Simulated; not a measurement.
# ErH: properties of a relaxed candidate

The task, for ErH: see whether it has a gap, which orbitals make up the states near it and how charge is shared.

Program: an electronic-structure code. Level of theory: DFT PBE, scalar-relativistic, plane waves, PAW; 4f electrons in the core of a trivalent norm-conserving potential. These are calculated values, not measurements.

3 further runs of the same task are left out: 2 that didn't finish, 1 set aside as unsound or not needed. Runs told in other sessions of the task aren't counted.

**1. The system as given**

It takes space group Pm-3m (No. 221, cubic). Conventional cell: a = 3.130 Å, b = 3.130 Å, c = 3.130 Å, α = 90.00°, β = 90.00°, γ = 90.00°. Around Er (site symmetry m-3m) lie 8 H at 2.71 Å. Around H (site symmetry m-3m) lie 8 Er at 2.71 Å.

As a file:

```
CELL_PARAMETERS angstrom
3.13041 0.00000 0.00000
0.00000 3.13041 0.00000
0.00000 0.00000 3.13041
ATOMIC_POSITIONS crystal
Er 0.00000 0.00000 0.00000
H 0.50000 0.50000 0.50000
```

The cell was relaxed beforehand at this level, from a database cell with other species swapped in; it is a trial structure. At a tolerance of 0.05 Å it has space group Pm-3m (No. 221); it has 15.34 Å³/atom, an uncorrected energy of +0.27 eV/atom over the elements.

**2. Bands, states and charges**

Input file input.yaml:

```yaml
crystal:
  lattice:
    - [3.130407207, 0.0, 0.0]
    - [0.0, 3.130407207, 0.0]
    - [0.0, 0.0, 3.130407207]
  atoms:
    - { symbol: Er, position: [0.0, 0.0, 0.0] }
    - { symbol: H, position: [0.5, 0.5, 0.5] }
basis:
  ecutwfc: 770
kpoints:
  mp_grid: { grid: [18, 18, 18] }
  band_path:
    path:
      - [[0.0, 0.0, 0.0], [0.0, 0.5, 0.0], [0.5, 0.5, 0.0], [0.0, 0.0, 0.0], [0.5, 0.5, 0.5], [0.0, 0.5, 0.0]]
      - [[0.5, 0.5, 0.5], [0.5, 0.5, 0.0]]
    npoints: 14
hamiltonian:
  xc: pbe
  pseudopotentials:
    kind: paw
    paw: { Er: "pseudopotentials/pbe/nc/lanthanide_3plus/Er.nc.paw" }
scf:
  occupations: { method: gaussian, width: 0.1 }
  n_extra_bands: 6
output:
  forces: true
  stress: true
  eigenvalues: true
  populations: true
  dos: { projected: true, de: 0.02, nscf_kmesh: { grid: [22, 22, 22] } }
  bader: true
```

Started as:

```console
dft run input.yaml --threads 1 --pin off --max-ram 2560MiB --backend cpu --events-out ev --progress --plain --runs-dir out
```

What it wrote:

```text
Error: output.bader: true with hamiltonian.pseudopotentials: <unaugmented record beside PAW files> — this reads the all-electron partial waves of every species, and a norm-conserving record has none; drop the request, or put every species on PAW files
```

Run time: 0.07 s. Hardware: 1 thread of Intel Xeon at 2.50GHz (Skylake/Cascade Lake), shared host; peak memory 0.074 GiB.

The input was turned down before any cycle.

**3. Electronic structure at the relaxed geometry**

Changes to input.yaml since step 2:

```diff
@@ -12,7 +12,2 @@
   mp_grid: { grid: [18, 18, 18] }
-  band_path:
-    path:
-      - [[0.0, 0.0, 0.0], [0.0, 0.5, 0.0], [0.5, 0.5, 0.0], [0.0, 0.0, 0.0], [0.5, 0.5, 0.5], [0.0, 0.5, 0.0]]
-      - [[0.5, 0.5, 0.5], [0.5, 0.5, 0.0]]
-    npoints: 14
 hamiltonian:
@@ -31,2 +26,6 @@
   dos: { projected: true, de: 0.02, nscf_kmesh: { grid: [22, 22, 22] } }
-  bader: true
+  bader: false
+  write_density: true
+  write_potential: true
+  elf: true
+  volumetric_format: npy
```

Started as:

```console
dft run input.yaml --threads 1 --pin off --max-ram 2560MiB --backend cpu --events-out ev --progress --plain --runs-dir out
```

What it wrote:

```text
Warning: RAYON_NUM_THREADS=1 ignored (pool sized by the plan → 1); use --threads N
Er: read from a norm-conserving record beside PAW files; such a site has no one-centre terms, and under a hybrid no exact exchange with its core (scaled_semilocal), whatever hamiltonian.pseudopotentials.frozen_core_exchange says
scf.n_extra_bands = 6 over 6 filled bands (N_el = 12.0): the run solves 12 bands
Engine: dft, x86_64-unknown-linux-gnu
Pseudopotentials: kind: paw
Pseudopotential: Er, nc, valence charge 11, recommended cutoff 761.918815 eV (normal), <dir>
Pseudopotential: H, paw, valence charge 1, recommended cutoff 420 eV (normal), H.paw
Functional definition: PBE
  parameter kappa = 0.804
  parameter beta = 0.06672455060314922
  exchange = pbe_x(kappa = kappa, mu = beta*pi^2/3)
  correlation = pbe_c(beta = beta)
Crystal: 2 atoms, lattice volume = 30.676 Å³
Basis set: ecut = 770 eV, 1503 PW (Γ), exchange–correlation on 60×60×60 points (8 copies of the dense FFT grid, shifted against one another)
Bands: 12, of which v1, the nominal top of the filled ones, is band 6 counted from 1 (5 counted from 0)
Symmetry: 48 space group operations
Space group: Pm-3m (ITA 221), of the structure as read, at distance tolerance 3.1e-5 Å
k-points: 220 of 5832
Non-local potential: Er, projectors of the file, l = 0: 2, l = 1: 2, l = 2: 2, l = 3: 1
Non-local potential: H, projectors of the file, l = 0: 2, l = 1: 1
PAW form: soft (Blöchl's): semilocal exchange-correlation on the pseudo side does not see the compensation charge
PAW one-centre angular grid: H, 110 points (default); XC on 64 Gauss nodes
Initial density: superposition of atomic densities (chi_scale 0.1, normalization cell, long waves kept (reshape's long-wave potential 0.00 eV rms))
Initial wavefunctions: pseudopotential atomic-orbital guess
Functional: x = pbe(κ = 0.804, μ = 0.2195149727645171), c = pbe(β = 0.06672455060314922)
SCF iter   1: F=—  HF=-1243.789258 eV  |F-HF|=—  |Δ(HF+E_count)|=         —  Δρ=2.32e-2  dr2=1.92e-1  ethr=3.10e-3  ⟨swp⟩=5.0  Hψ=13843  notcnv=0  defer=4
preconditioner: auto → none  [metal: Δε(μ)=0.014 eV  Ē_g=7.810 eV  σ=0.100 eV  W_gap=0.08  n_scr=6 (ndim 8)  ℏωp=13.4 eV  f_vac=0.000  D(μ)=2.01/eV (n_scr^D=18)  sad-step TF]
SCF iter   2: F=—  HF=-1243.744306 eV  |F-HF|=—  |Δ(HF+E_count)|=   4.50e-2  Δρ=1.25e-2  dr2=5.54e-2  ethr=1.60e-3  ⟨swp⟩=1.4  Hψ=4523  notcnv=0  defer=29
SCF iter   3: F=—  HF=-1243.731076 eV  |F-HF|=—  |Δ(HF+E_count)|=   1.32e-2  Δρ=1.57e-3  dr2=2.83e-4  ethr=4.62e-4  ⟨swp⟩=3.1  Hψ=4527  notcnv=0  defer=217
SCF iter   4: F=—  HF=-1243.731357 eV  |F-HF|=—  |Δ(HF+E_count)|=   2.80e-4  Δρ=1.17e-4  dr2=3.98e-6  ethr=2.35e-6  ⟨swp⟩=2.1  Hψ=3898  notcnv=0  defer=217
SCF iter   5: F=—  HF=-1243.731356 eV  |F-HF|=—  |Δ(HF+E_count)|=   8.35e-7  Δρ=6.30e-6  dr2=7.28e-9  ethr=8.33e-10  ⟨swp⟩=12.4  Hψ=20142  notcnv=0
SCF iter   6: F=-1243.731356 eV  HF=-1243.731356 eV  |F-HF|=2.71e-10  |Δ(HF+E_count)|=  4.00e-11  Δρ=1.47e-6  dr2=4.61e-10  ethr=6.07e-11  ⟨swp⟩=5.5  Hψ=12420  notcnv=0
SCF 1 converged in 6 iterations: F = -1243.731356 eV  dr2 = 4.61e-10
NSCF: frozen V_eff on 364 k-points
SCF converged after 6 iterations
Free energy (F): -1243.731356 eV
Harris-Foulkes:  -1243.731356 eV  (|F-HF|=2.71e-10)
Internal energy: -1243.721977 eV  (E = F + TS)
E sigma→0 (E₀):  -1243.726666 eV
Entropy (-TS):   -0.009379 eV (-4.690 meV/atom)
Fermi energy:    10.881811 eV
--- Per-component energies (eV) ---
  E_band       = -131.778793
  E_kinetic    = 318.381951
  E_local      = -569.732995  (includes V_loc(G=0)·N_el)
  E_nonlocal   = -4.612163
  E_hartree    = 172.234735
  E_xc         = -322.888256
  E_vxc        = -219.796762  (∫ρ·V_xc dr)
  E_paw        = -0.394850  (= ΣΔE_a)
  E_vpaw       = -0.488589  (= ΣTr[D̂ρ^β])
  E_aug_tail   = 0.000005  (compensation charges beyond the density's cutoff)
  E_ewald      = -836.710404
  E_smearing   = -0.009379  (= −TS)
  E_closure    = 0.000000  (closes the sum)
  Σ components = -1243.731356   (vs F -1243.731356, Δ=0.00e0)
--- Forces (eV/Å), atoms counted from 1 ---
  atom   1  Er    -0.00000000    -0.00000000    -0.00000000
  atom   2  H      0.00000000    -0.00000000    -0.00000000
  max |Σ_I F_I| component: 1.48e-31 eV/Å
--- Stress (GPa, compression-positive) ---
       -0.001600       0.000000       0.000000
        0.000000      -0.001600       0.000000
       -0.000000       0.000000      -0.001600
  P = ⅓ Tr σ = -0.0016 GPa (-0.016 kbar)
--- Band table (eV; the first three rows and the last of 220) ---
  k-point 0: bands = ["-40.0895", "-13.5435", "-13.5435", "-13.5435", "3.0165", "10.0682", "10.0682", "16.5555", "17.3514", "17.3514", "17.3514", "20.8247"]
  k-point 1: bands = ["-40.0877", "-13.5740", "-13.5410", "-13.5410", "3.0805", "10.0915", "10.1287", "16.3553", "17.1310", "17.1310", "17.3627", "20.9903"]
  k-point 2: bands = ["-40.0823", "-13.6607", "-13.5337", "-13.5337", "3.2681", "10.1599", "10.2834", "15.8954", "16.6129", "16.6129", "17.3954", "21.3743"]
  k-point 219: bands = ["-39.9084", "-14.2060", "-14.2060", "-14.2060", "8.3874", "9.6409", "9.6409", "9.6409", "19.6305", "19.6305", "19.6305", "19.7276"]
--- Löwdin populations: 2 sites ---
  site symbol       q [e]
     0     Er     10.9200
     1      H      1.0575
  spilling = 0.001881 (of n_electrons = 12.000000)
```

Run time: 38 s. Hardware: 1 thread of Intel Xeon at 2.50GHz (Skylake/Cascade Lake), shared host; peak memory 0.5 GiB.

By site:

```
atom  Löwdin electrons
 Er1             10.92
  H2              1.06
```

States per cell in windows of 1 eV, from dos.tsv and pdos.tsv (zero at the Fermi level):

| from | to | total | Er 6s | Er 5d | H 1s |
| --- | --- | --- | --- | --- | --- |
| -7 | -6 | 0.23 | 0.10 | 0.02 | 0.10 |
| -6 | -5 | 0.89 | 0.12 | 0.30 | 0.43 |
| -5 | -4 | 0.74 | 0.02 | 0.32 | 0.39 |
| -4 | -3 | 0.06 | 0.00 | 0.02 | 0.03 |
| -3 | -2 | 0.08 | 0.02 | 0.05 | 0.01 |
| -2 | -1 | 0.37 | 0.09 | 0.25 | 0.02 |
| -1 | 0 | 1.55 | 0.18 | 1.30 | 0.03 |
| 0 | 1 | 1.36 | 0.05 | 1.24 | 0.02 |
| 1 | 2 | 0.85 | 0.02 | 0.73 | 0.04 |
| 2 | 3 | 1.61 | 0.20 | 1.13 | 0.11 |
| 3 | 4 | 1.58 | 0.18 | 1.19 | 0.12 |
| 4 | 5 | 1.71 | 0.12 | 1.28 | 0.17 |
| 5 | 6 | 1.69 | 0.18 | 0.95 | 0.32 |

Below -7 eV lie 8 or so more states.

Density in a lattice plane of the grid's cell (edges 3.13 and 3.13 Å, at 0.000 of the third edge), which holds Er.

Values in e/Å³, 12 rows by 12 columns:
```
2.13 2.78 2.83 1.33 0.46 0.21 0.16 0.21 0.46 1.33 2.83 2.78
3.06 2.83 1.89 0.75 0.30 0.16 0.14 0.16 0.30 0.75 1.89 2.83
1.66 1.33 0.75 0.33 0.17 0.13 0.12 0.13 0.17 0.33 0.75 1.33
0.55 0.46 0.30 0.17 0.12 0.11 0.10 0.11 0.12 0.17 0.30 0.46
0.23 0.21 0.16 0.13 0.11 0.10 0.10 0.10 0.11 0.13 0.16 0.21
0.17 0.16 0.14 0.12 0.10 0.10 0.10 0.10 0.10 0.12 0.14 0.16
0.23 0.21 0.16 0.13 0.11 0.10 0.10 0.10 0.11 0.13 0.16 0.21
0.55 0.46 0.30 0.17 0.12 0.11 0.10 0.11 0.12 0.17 0.30 0.46
1.66 1.33 0.75 0.33 0.17 0.13 0.12 0.13 0.17 0.33 0.75 1.33
3.06 2.83 1.89 0.75 0.30 0.16 0.14 0.16 0.30 0.75 1.89 2.83
2.13 2.78 2.83 1.33 0.46 0.21 0.16 0.21 0.46 1.33 2.83 2.78
1.06 2.13 3.06 1.66 0.55 0.23 0.17 0.23 0.55 1.66 3.06 2.13
```
Columns run along the first of these edges and rows up along the second, over one cell in 12 and 12 even steps from the bottom left corner. Atoms in the plane (fractional): Er at (0.00, 0.00).

ELF in the same plane.

Ten even steps from ' ' (0.01) to '@' (0.86):
```
..::==%%@@@@@@##==::::::--::::::==##@@@@@@%%==::
==**##@@@@@@%%**==::::::::::::::==**%%@@@@@@##**
%%%%@@@@@@%%##==--..::::::::::..--==##%%@@@@@@%%
@@@@@@@@%%##==--::..::::::::::..::--==##%%@@@@@@
@@@@%%%%**==::........::::::........::==**%%%%@@
##****++--::........::::--::::........::--++****
====----::........::::::--::::::........::----==
::::::::........::::----------::::........::::::
::::::::::::::::::--------------::::::::::::::::
----::::::::::::------------------::::::::::::--
::::::::::::::::::--------------::::::::::::::::
::::::::........::::----------::::........::::::
====----::........::::::--::::::........::----==
##****++--::........::::--::::........::--++****
@@@@%%%%**==::........::::::........::==**%%%%@@
@@@@@@@@%%##==--::..::::::::::..::--==##%%@@@@@@
%%%%@@@@@@%%##==--..::::::::::..--==##%%@@@@@@%%
==**##@@@@@@%%**==::::::::::::::==**%%@@@@@@##**
..::==%%@@@@@@##==::::::--::::::==##@@@@@@%%==::
  ..--##@@@@@@##++--::::--::::--++##@@@@@@##--..
```
Columns run along the first of these edges and rows up along the second, over one cell in 24 and 20 even steps from the bottom left corner. Atoms in the plane (fractional): Er at (0.00, 0.00).

Both are smooth fields of the valence electrons: close to the nuclei they are not physical.

Maxima of ELF outside the ion cores: 1.00 at H.

**4. Variant: ecutwfc 700 eV, eigensolver.kind davidson**

Input file input.yaml:

```yaml
crystal:
  lattice:
    - [3.130407207, 0.0, 0.0]
    - [0.0, 3.130407207, 0.0]
    - [0.0, 0.0, 3.130407207]
  atoms:
    - { symbol: Er, position: [0.0, 0.0, 0.0] }
    - { symbol: H, position: [0.5, 0.5, 0.5] }
basis:
  ecutwfc: "700 eV"
kpoints:
  mp_grid: { grid: [18, 18, 18] }
hamiltonian:
  xc: pbe
  pseudopotentials:
    kind: paw
    paw: { Er: "pseudopotentials/pbe/nc/lanthanide_3plus/Er.nc.paw" }
scf:
  occupations: { method: gaussian, width: 0.1 }
  eigensolver: { kind: davidson }
output:
  forces: true
  eigenvalues: true
  stress: true
```

Started as:

```console
dft run input.yaml --threads 1 --pin off --max-ram 2560MiB --backend cpu --events-out ev --progress --plain --runs-dir out
```

What it wrote, shortened:

```text
Warning: basis.ecutwfc = 700 eV is below the records' recommended 761.918815 eV, and the density's cutoff is lower with it unless basis.ecutrho_ratio is high enough to keep the records' density cutoff: compare with a run at a higher cutoff
Warning: RAYON_NUM_THREADS=1 ignored (pool sized by the plan → 1); use --threads N
Er: read from a norm-conserving record beside PAW files; such a site has no one-centre terms, and under a hybrid no exact exchange with its core (scaled_semilocal), whatever hamiltonian.pseudopotentials.frozen_core_exchange says
[...]
[... 4 set-up lines as earlier in the session ...]
[...]
Crystal: 2 atoms, lattice volume = 30.676 Å³
Basis set: ecut = 700 eV, 1309 PW (Γ), exchange–correlation on 60×60×60 points (8 copies of the dense FFT grid, shifted against one another)
[...]
SCF iter   6: F=-1243.730209 eV  HF=-1243.730209 eV  |F-HF|=5.45e-9  |Δ(HF+E_count)|=   1.12e-6  Δρ=8.13e-6  dr2=1.41e-8  ethr=3.03e-8  ⟨swp⟩=3.3  Hψ=4828  notcnv=0
the search or the solves at the SCF's close seem to have found levels that the self-consistency loop had missed (the run counts 4). By its estimate they hold under 1e-12 electrons; where the run keeps them, the occupations were computed again with them
[...]
SCF converged after 6 iterations
Free energy (F): -1243.730209 eV
[...]
E sigma→0 (E₀):  -1243.725520 eV
Entropy (-TS):   -0.009379 eV (-4.690 meV/atom)
Fermi energy:    10.881886 eV
[...]
--- Forces (eV/Å), atoms counted from 1 ---
  atom   1  Er    -0.00000000    -0.00000000    -0.00000000
  atom   2  H      0.00000000    -0.00000000     0.00000000
[...]
--- Stress (GPa, compression-positive) ---
       -0.000855      -0.000000       0.000000
        0.000000      -0.000855       0.000000
        0.000000       0.000000      -0.000855
  P = ⅓ Tr σ = -0.0009 GPa (-0.009 kbar)
--- Band table (eV; the first three rows and the last of 220) ---
  k-point 0: bands = ["-40.0897", "-13.5435", "-13.5435", "-13.5435", "3.0166", "10.0682", "10.0682", "16.5557", "17.3514", "17.3514"]
[...]
```

Wall time 19 s (1 thread of Intel Xeon at 2.50GHz (Skylake/Cascade Lake), shared host); peak memory 0.36 GiB.

```
    run     ending  energy change  pressure (GPa)  gap (eV)  force (eV/Å)  cycles  time
 step 3  converged              0             0.0      0.00          0.00       6  38 s
variant  converged  +0.6 meV/atom             0.0      0.00          0.00       6  19 s
```

Changing the cutoff and solver moves the energy by +0.6 meV/atom. The lower cutoff gives the higher energy: the smaller basis describes the state less well. The log warns that the cutoff is under what these potentials recommend, so the shift is basis error.

**5. Summary of results**

| quantity | value |
| --- | --- |
| gap | none (metal) |
| states at the Fermi level | 1.95 per eV per cell |

In words: Bands cross the Fermi level: a metal at this level of theory. Of the projected weight within 0.25 eV of the Fermi level, the largest part is Er 5d (89 %). These runs have no spin-orbit coupling; with Er it would split and shift bands. The lanthanide's 4f electrons sit in the core of its potential, so it is trivalent by construction and shows no f bands or moments.

